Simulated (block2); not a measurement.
# SiHClF2 (SMILES F[SiH](F)Cl) at DMRG/STO-3G

What is the vertical singlet–triplet gap of SiHClF2 at DMRG/STO-3G? The job is set up through a Python script.

The results are computed with block2 0.5.4.

4 further runs of the same task are left out: 3 that didn't finish, 1 set aside as unsound or not needed.

## Step 1: The system as given

SiHClF2 has 5 atoms, charge 0, and is taken as a singlet. SMILES: `F[SiH](F)Cl`. The shape is that of a PBE0-D4/def2-TZVP optimisation.

Bond lengths: F1–Si2 1.577 Å, Si2–F3 1.577 Å, Si2–Cl4 2.018 Å, Si2–H5 1.465 Å. Angles: F1–Si2–F3 107.6°, F1–Si2–Cl4 109.0°, F3–Si2–Cl4 109.0°, F1–Si2–H5 109.8°, F3–Si2–H5 109.8°, Cl4–Si2–H5 111.5°.

## Step 2: The energy at DMRG/STO-3G

Contents of run_dmrg.py:

```python
import numpy as np
from pyscf import cc, dft, gto, mcscf, mp, scf
from pyblock2._pyscf.ao2mo import integrals as itg
from pyblock2.driver.core import DMRGDriver, SymmetryTypes
from scipy.stats import linregress

mol = gto.M(atom="""
F
Si 1 1.576802
F 2 1.576808 1 107.62905
Cl 2 2.018086 1 109.00588 3 -118.09049
H 2 1.46471 1 109.81858 3 119.51064
""", basis="sto-3g", spin=0, verbose=3, max_memory=2000)
print("nao = %d" % (mol.nao))
mf = scf.RHF(mol)
mf.conv_tol = 1e-10
mf.max_cycle = 200
mf.kernel()
if not mf.converged:
    mf = mf.newton().run(mf.mo_coeff, mf.mo_occ)
print("E(SCF) = %.10f" % (mf.e_tot))
ref = mf
pt = mp.MP2(ref, frozen=12).run()
mycc = cc.CCSD(ref, frozen=12)
mycc.max_cycle = 150
mycc.kernel()
print("MP2 total energy = %.10f" % (pt.e_tot))
if mycc.converged:
    print(f"E(CCSD) = {mycc.e_tot:.10f}")
    print("E(CCSD(T)) = %.10f" % (mycc.e_tot + mycc.ccsd_t()))
    print("T1 diagnostic = %.4f" % (mycc.get_t1_diagnostic()))
ks = dft.RKS(mol, xc="revpbe").set(conv_tol=1e-9, verbose=3).run()
if ks.converged:
    print("E(revPBE) = %.8f" % (ks.e_tot))
ks = dft.RKS(mol, xc="bhandhlyp").set(conv_tol=1e-9, verbose=3).run()
if ks.converged:
    print(f"E(BHLYP) = {ks.e_tot:.8f}")
ks = dft.RKS(mol, xc="m06l").set(conv_tol=1e-9, verbose=3).run()
if ks.converged:
    print("E(M06-L) = %.8f" % (ks.e_tot))
ks = dft.RKS(mol, xc="tpssh").set(conv_tol=1e-9, verbose=3).run()
if ks.converged:
    print("E(TPSSh) = %.8f" % (ks.e_tot))
ks = dft.RKS(mol, xc="hse06").set(conv_tol=1e-9, verbose=3).run()
if ks.converged:
    print(f"E(HSE06) = {ks.e_tot:.8f}")
occ_no, mo = mcscf.addons.make_natural_orbitals(mp.MP2(mf, frozen=12).run())
mf.mo_coeff = mo
ncas, n_elec, spin, ecore, h1e, g2e, orb_sym = itg.get_rhf_integrals(mf, ncore=12, ncas=17, pg_symm=False, g2e_symm=1)
dmrg = DMRGDriver(scratch="./tmp", symm_type=SymmetryTypes.SU2, stack_mem=1500 << 20, n_threads=1)
idx = dmrg.orbital_reordering(h1e, g2e, method="fiedler")
print("orbital order:", idx.tolist())
h1e = h1e[np.ix_(idx, idx)]
g2e = g2e[np.ix_(idx, idx, idx, idx)]
orb_sym = np.array(orb_sym)[idx]
dmrg.initialize_system(n_sites=ncas, n_elec=n_elec, spin=spin, orb_sym=orb_sym)
mpo = dmrg.get_qc_mpo(h1e=h1e, g2e=g2e, ecore=ecore, iprint=0)
occs = np.array([1.8] * 13 + [0.2] * 4)[idx]
psi = dmrg.get_random_mps(tag="GS", bond_dim=37, nroots=1, occs=occs)
bond_dims = [37] * 2 + [75] * 3 + [150] * 3
noises = [0.0001] * 2 + [0.0001] * 3 + [1e-05] * 3 + [0]
thrds = [1e-07] * 8
e = dmrg.dmrg(mpo, psi, n_sweeps=14, tol=1e-06, bond_dims=bond_dims, noises=noises, thrds=thrds, iprint=1)
ms, dws, es = dmrg.get_dmrg_results()
print("max discarded weight = %.3e" % (dws[-1]))
print(f"final energy = {e:.10f}")
dm1 = dmrg.get_1pdm(psi)
print("occupation numbers =", np.round(np.linalg.eigvalsh(dm1)[::-1], 5).tolist())
c_act = mf.mo_coeff[:, 12:29][:, idx]
dm_ao = c_act @ dm1 @ c_act.T + 2 * mf.mo_coeff[:, :12] @ mf.mo_coeff[:, :12].T
print("dipole / D =", np.round(scf.hf.dip_moment(mol, dm_ao, verbose=0), 4).tolist())
print("max block entropy = %.4f" % (max(dmrg.get_bipartite_entanglement(psi))))
csf, coef = dmrg.get_csf_coefficients(psi, cutoff=0.1, iprint=1)
print("c0^2 = %.4f" % (np.max(np.abs(coef)) ** 2))
psi = dmrg.adjust_mps(psi, dot=2)[0]
back = [135, 112, 90, 67]
dmrg.dmrg(mpo, psi, n_sweeps=4 * len(back), tol=0, bond_dims=[m for m in back for _ in range(4)], noises=[0] * (4 * len(back)), thrds=[1e-9] * (4 * len(back)), iprint=1)
ms, dws, es = dmrg.get_dmrg_results()
ms, dws, es = ms[3::4], dws[3::4], np.array(es)[3::4, 0]
fit = linregress(dws, es)
print("bond dimensions =", np.round(ms, 1).tolist())
print("DW(M) =", np.round(dws, 12).tolist())
print("energies at each M =", np.round(es, 9).tolist())
print("extrapolated energy = %.8f" % (fit.intercept))
print("extrapolation error = %.3e" % (abs(fit.intercept - es.min()) / 5))
```

The run is started by

```sh
$ python run_dmrg.py
```

Output:

```text
nao = 29
converged SCF energy = -936.935277690277
E(SCF) = -936.9352776903
E(RMP2) = -937.003317076699  E_corr = -0.068039386422109
E(SCS-RMP2) = -937.007471114628  E_corr = -0.0721934243515365
E(CCSD) = -937.0197200379912  E_corr = -0.08444234771444006
MP2 total energy = -937.0033170767
E(CCSD) = -937.0197200380
CCSD(T) correction = -0.00425271565487968
E(CCSD(T)) = -937.0239727536
T1 diagnostic = 0.0096
converged SCF energy = -938.580043482113
E(revPBE) = -938.58004348
converged SCF energy = -938.769064991823
E(BHLYP) = -938.76906499
converged SCF energy = -938.802724486872
E(M06-L) = -938.80272449
converged SCF energy = -938.844626044401
E(TPSSh) = -938.84462604
converged SCF energy = -938.425661866816
E(HSE06) = -938.42566187
E(RMP2) = -937.003317076699  E_corr = -0.068039386422109
E(SCS-RMP2) = -937.007471114628  E_corr = -0.0721934243515365
orbital order: [8, 7, 6, 5, 1, 2, 12, 11, 14, 16, 13, 10, 15, 9, 0, 4, 3]

Sweep =    0 | Direction =  forward | Bond dimension =   37 | Noise =  1.00e-04 | Dav threshold =  1.00e-07
Time elapsed =      2.346 | E =    -937.0023098429 | DW = 4.44677e-06

Sweep =    1 | Direction = backward | Bond dimension =   37 | Noise =  1.00e-04 | Dav threshold =  1.00e-07
Time elapsed =      5.342 | E =    -937.0195223718 | DE = -1.72e-02 | DW = 5.96563e-05

[... 27 lines left out ...]
max discarded weight = 5.235e-06
final energy = -937.0245779748
[... 1 line left out ...]
dipole / D = [-0.3782, -2.1393, 0.5168]
[... 4 lines left out ...]
Sum of weights of included CSF =    0.938282258045509
[... 28 lines left out ...]
Sweep =    8 | Direction = backward | Bond dimension =   90 | Noise =  0.00e+00 | Dav threshold =  1.00e-09
Time elapsed =     64.645 | E =    -937.0244590782 | DE = 3.71e-05 | DW = 4.05710e-05

Sweep =    9 | Direction =  forward | Bond dimension =   90 | Noise =  0.00e+00 | Dav threshold =  1.00e-09
Time elapsed =     70.943 | E =    -937.0243835110 | DE = 7.56e-05 | DW = 3.59932e-05

Sweep =   10 | Direction = backward | Bond dimension =   90 | Noise =  0.00e+00 | Dav threshold =  1.00e-09
Time elapsed =     77.370 | E =    -937.0243746971 | DE = 8.81e-06 | DW = 3.07569e-05

Sweep =   11 | Direction =  forward | Bond dimension =   90 | Noise =  0.00e+00 | Dav threshold =  1.00e-09
Time elapsed =     83.777 | E =    -937.0243747970 | DE = -9.99e-08 | DW = 3.07952e-05

Sweep =   12 | Direction = backward | Bond dimension =   67 | Noise =  0.00e+00 | Dav threshold =  1.00e-09
Time elapsed =     89.406 | E =    -937.0242827856 | DE = 9.20e-05 | DW = 8.30274e-05

Sweep =   13 | Direction =  forward | Bond dimension =   67 | Noise =  0.00e+00 | Dav threshold =  1.00e-09
Time elapsed =     93.704 | E =    -937.0241079324 | DE = 1.75e-04 | DW = 7.40643e-05

Sweep =   14 | Direction = backward | Bond dimension =   67 | Noise =  0.00e+00 | Dav threshold =  1.00e-09
Time elapsed =     98.257 | E =    -937.0240936847 | DE = 1.42e-05 | DW = 6.08283e-05

Sweep =   15 | Direction =  forward | Bond dimension =   67 | Noise =  0.00e+00 | Dav threshold =  1.00e-09
Time elapsed =    102.948 | E =    -937.0240917536 | DE = 1.93e-06 | DW = 5.97901e-05

bond dimensions = [135, 112, 90, 67]
DW(M) = [8.199599e-06, 1.5440211e-05, 3.079524e-05, 5.9790133e-05]
energies at each M = [-937.024557213, -937.024496192, -937.024374797, -937.024091754]
extrapolated energy = -937.02463778
extrapolation error = 1.611e-05
```

Wall time 3.2 min (1 thread of Intel Xeon Platinum 8259CL at 2.50GHz (Skylake/Cascade Lake), shared host); peak memory 0.5 GiB.

## Step 3: The triplet: a single-point energy at DMRG/STO-3G

Contents of job.py:

```python
import numpy as np
from pyscf import cc, dft, gto, mcscf, mp, scf
from pyblock2._pyscf.ao2mo import integrals as itg
from pyblock2.driver.core import DMRGDriver, SymmetryTypes

geom = """
F     -0.64175099    -1.17427581     2.68360007
Si     0.18122474    -0.00037795     0.07143165
F     -0.06330583     2.96082289     0.29574214
Cl    -2.18735799    -1.23966034    -2.64845116
H      2.80548740    -0.68597058    -0.48036838
"""
mol = gto.M(
    atom=geom,
    basis="sto-3g",
    unit="bohr",
    spin=2,
    verbose=4,
    max_memory=2000,
)
print("nao = %d" % (mol.nao))
mf = scf.ROHF(mol)
mf.conv_tol = 1e-10
mf.max_cycle = 200
mf.kernel()
if not mf.converged:
    mf = mf.newton().run(mf.mo_coeff, mf.mo_occ)
print(f"E(HF) = {mf.e_tot:.10f}")
# MP2, CCSD and CCSD(T) with the same frozen core
ref = scf.UHF(mol).run(mf.make_rdm1(), conv_tol=1e-10)
pt = mp.MP2(ref, frozen=12).run()
mycc = cc.CCSD(ref, frozen=12)
mycc.max_cycle = 150
mycc.kernel()
print(f"E(MP2) = {pt.e_tot:.10f}")
if mycc.converged:
    print("CCSD total energy = %.10f" % (mycc.e_tot))
    print(f"E(CCSD(T)) = {mycc.e_tot + mycc.ccsd_t():.10f}")
# a few density functionals on the same geometry and basis
ks = dft.UKS(mol, xc="revpbe").set(conv_tol=1e-9, verbose=3).run(mf.make_rdm1())
if ks.converged:
    print("E(revPBE) = %.8f" % (ks.e_tot))
ks = dft.UKS(mol, xc="bhandhlyp").set(conv_tol=1e-9, verbose=3).run(mf.make_rdm1())
if ks.converged:
    print(f"E(BHLYP) = {ks.e_tot:.8f}")
ks = dft.UKS(mol, xc="m06l").set(conv_tol=1e-9, verbose=3).run(mf.make_rdm1())
if ks.converged:
    print(f"E(M06-L) = {ks.e_tot:.8f}")
ks = dft.UKS(mol, xc="tpssh").set(conv_tol=1e-9, verbose=3).run(mf.make_rdm1())
if ks.converged:
    print(f"E(TPSSh) = {ks.e_tot:.8f}")
ks = dft.UKS(mol, xc="hse06").set(conv_tol=1e-9, verbose=3).run(mf.make_rdm1())
if ks.converged:
    print("E(HSE06) = %.8f" % (ks.e_tot))
# CCSD natural orbitals
occ_no, mo = mcscf.addons.make_natural_orbitals(cc.CCSD(mf.to_uhf(), frozen=12).run())
mf.mo_coeff = mo
ncas, n_elec, spin, ecore, h1e, g2e, orb_sym = itg.get_rhf_integrals(mf, ncore=12, ncas=17, pg_symm=False, g2e_symm=1)
dmrg = DMRGDriver(scratch="./tmp", symm_type=SymmetryTypes.SU2, stack_mem=1500 << 20, n_threads=1)
# orbital ordering
idx = dmrg.orbital_reordering(h1e, g2e, method="fiedler")
print("orbital order:", idx.tolist())
h1e = h1e[np.ix_(idx, idx)]
g2e = g2e[np.ix_(idx, idx, idx, idx)]
orb_sym = np.array(orb_sym)[idx]
dmrg.initialize_system(n_sites=ncas, n_elec=n_elec, spin=spin, orb_sym=orb_sym)
mpo = dmrg.get_qc_mpo(h1e=h1e, g2e=g2e, ecore=ecore, iprint=0)
occs = np.array([1.8] * 12 + [1.0] * 2 + [0.2] * 3)[idx]
psi = dmrg.get_random_mps(tag="GS", bond_dim=150, nroots=1, occs=occs)
bond_dims = [150] * 2 + [300] * 2
noises = [0.0001] * 2 + [1e-05] * 2 + [0]
thrds = [1e-07] * 4
e = dmrg.dmrg(mpo, psi, n_sweeps=10, tol=1e-07, bond_dims=bond_dims, noises=noises, thrds=thrds, iprint=1)
ms, dws, es = dmrg.get_dmrg_results()
print("discarded weight = %.3e" % (dws[-1]))
print(f"final energy = {e:.10f}")
dm1 = dmrg.get_1pdm(psi)
print("NOONs =", np.round(np.linalg.eigvalsh(dm1)[::-1], 5).tolist())
c_act = mf.mo_coeff[:, 12:29][:, idx]
dm_ao = c_act @ dm1 @ c_act.T + 2 * mf.mo_coeff[:, :12] @ mf.mo_coeff[:, :12].T
print("dipole / D =", np.round(scf.hf.dip_moment(mol, dm_ao, verbose=0), 4).tolist())
print("largest bipartite entropy = %.4f" % (max(dmrg.get_bipartite_entanglement(psi))))
csf, coef = dmrg.get_csf_coefficients(psi, cutoff=0.08, iprint=1)
print(f"leading coefficient squared = {np.max(np.abs(coef)) ** 2:.4f}")
```

The run is started by

```sh
$ python job.py
```

Output:

```text
[INPUT] verbose = 4
[INPUT] num. atoms = 5
[INPUT] num. electrons = 50
[INPUT] charge = 0
[INPUT] spin (= nelec alpha-beta = 2S) = 2
[INPUT] symmetry False subgroup None
[INPUT] Mole.unit = bohr
[INPUT] Symbol           X                Y                Z      unit          X                Y                Z       unit  Magmom
[INPUT]  1 F     -0.339599998993  -0.621399997987   1.420100000267 AA   -0.641750990000  -1.174275810000   2.683600070000 Bohr   0.0
[INPUT]  2 Si     0.095900002463  -0.000200002527   0.037800001318 AA    0.181224740000  -0.000377950000   0.071431650000 Bohr   0.0
[INPUT]  3 F     -0.033500002554   1.566799998958   0.156500000797 AA   -0.063305830000   2.960822890000   0.295742140000 Bohr   0.0
[INPUT]  4 Cl    -1.157500000432  -0.656000001209  -1.401499998107 AA   -2.187357990000  -1.239660340000  -2.648451160000 Bohr   0.0
[INPUT]  5 H      1.484599997603  -0.362999998298  -0.254199999543 AA    2.805487400000  -0.685970580000  -0.480368380000 Bohr   0.0

nuclear repulsion = 230.926516300095
number of shells = 17
number of NR pGTOs = 87
number of NR cGTOs = 29
basis = sto-3g
ecp = {}
CPU time:         0.83
nao = 29

[... 102 lines left out ...]
WARN: HOMO -0.00486136395599268 >= LUMO -0.0260431284192735
[... 145 lines left out ...]
WARN: HOMO 0.153298294133872 >= LUMO -0.162680510895789
[... 35 lines left out ...]
WARN: HOMO 0.152615008229483 >= LUMO -0.164252383402164
[... 35 lines left out ...]
WARN: HOMO 0.152572478212056 >= LUMO -0.164290216503922
[... 19 lines left out ...]
SCF not converged.
[... 23 lines left out ...]
WARN: HOMO 0.06507165220407 >= LUMO -0.139938994259132
[... 45 lines left out ...]
WARN: HOMO 0.147700695479312 >= LUMO -0.174924060391896
[... 35 lines left out ...]
WARN: HOMO 0.14864034563724 >= LUMO -0.181865702338718
[... 35 lines left out ...]
WARN: HOMO 0.147962429835964 >= LUMO -0.181518648932621
[... 17 lines left out ...]
SCF not converged.
[... 25 lines left out ...]
WARN: HOMO 0.136173112640054 >= LUMO -0.183505176729772
[... 35 lines left out ...]
WARN: HOMO 0.130140994755247 >= LUMO -0.161892751722744
[... 45 lines left out ...]
WARN: HOMO 0.1266252736959 >= LUMO -0.189383430843854
[... 35 lines left out ...]
WARN: HOMO 0.12193592111039 >= LUMO -0.168632227850638
[... 85 lines left out ...]
UCCSD converged
[... 51 lines left out ...]
Sweep =    5 | Direction = backward | Bond dimension =  300 | Noise =  0.00e+00 | Dav threshold =  1.00e-08
Time elapsed =    160.989 | E =    -936.6418337542 | DE = -1.75e-05 | DW = 1.18727e-05

Sweep =    6 | Direction =  forward | Bond dimension =  300 | Noise =  0.00e+00 | Dav threshold =  1.00e-08
Time elapsed =    186.637 | E =    -936.6418343323 | DE = -5.78e-07 | DW = 1.19432e-05

Sweep =    7 | Direction = backward | Bond dimension =  300 | Noise =  0.00e+00 | Dav threshold =  1.00e-08
Time elapsed =    210.439 | E =    -936.6418348929 | DE = -5.61e-07 | DW = 1.19203e-05

Sweep =    8 | Direction =  forward | Bond dimension =  300 | Noise =  0.00e+00 | Dav threshold =  1.00e-08
Time elapsed =    238.433 | E =    -936.6418348934 | DE = -5.05e-10 | DW = 1.19193e-05

discarded weight = 1.192e-05
final energy = -936.6418348934
NOONs = [2.0, 1.99954, 1.99949, 1.99816, 1.99778, 1.99283, 1.99186, 1.9852, 1.97019, 1.95606, 1.93538, 1.91619, 1.15012, 0.87801, 0.09145, 0.08571, 0.05203]
dipole / D = [1.621, 0.6906, 1.5887]
largest bipartite entropy = 1.0665
mps center changed (temporarily)
DTRIE T =      0.005
Number of CSF =          8 (cutoff =      0.08)
Sum of weights of included CSF =    0.897498054672137

CSF          0 22002022222-2-222  =   -0.868854236415548
CSF          1 220-20222220-2222  =   -0.196607370666475
CSF          2 22002-2-222022222  =    0.181532554633347
CSF          3 22-02022-22022222  =    0.154750654366613
CSF          4 22002--2222022222  =   -0.132003116539141
CSF          5 22002022222--2222  =    0.115152795013651
CSF          6 22002022-22-22222  =    0.092643506255832
CSF          7 2-002022222-22222  =    0.088126447159901
leading coefficient squared = 0.7549
```

Run time: 5.9 min. Hardware: 1 thread of Intel Xeon Platinum 8259CL at 2.50GHz (Skylake/Cascade Lake), shared host; peak memory 1 GiB.

## Step 4: What came out

Level: DMRG/STO-3G, 12 core orbitals frozen.

| quantity | value |
| --- | --- |
| run 1, DMRG/STO-3G: total energy | -937.02458 Eh |
| run 1, DMRG/STO-3G: dipole moment (of the density that the program reports) | 2.23 D |
| run 1, DMRG/STO-3G: T1 diagnostic of the CCSD step | 0.010 |
| triplet: total energy | -936.64183 Eh |
| triplet: dipole moment (of the density that the program reports) | 2.37 D |
| vertical energy of the triplet above the singlet | 10.415 eV |

At this shape the triplet lies 10.41 eV (1005 kJ/mol) above the singlet. In a minimal basis such a difference can be off by several eV, whatever the method.
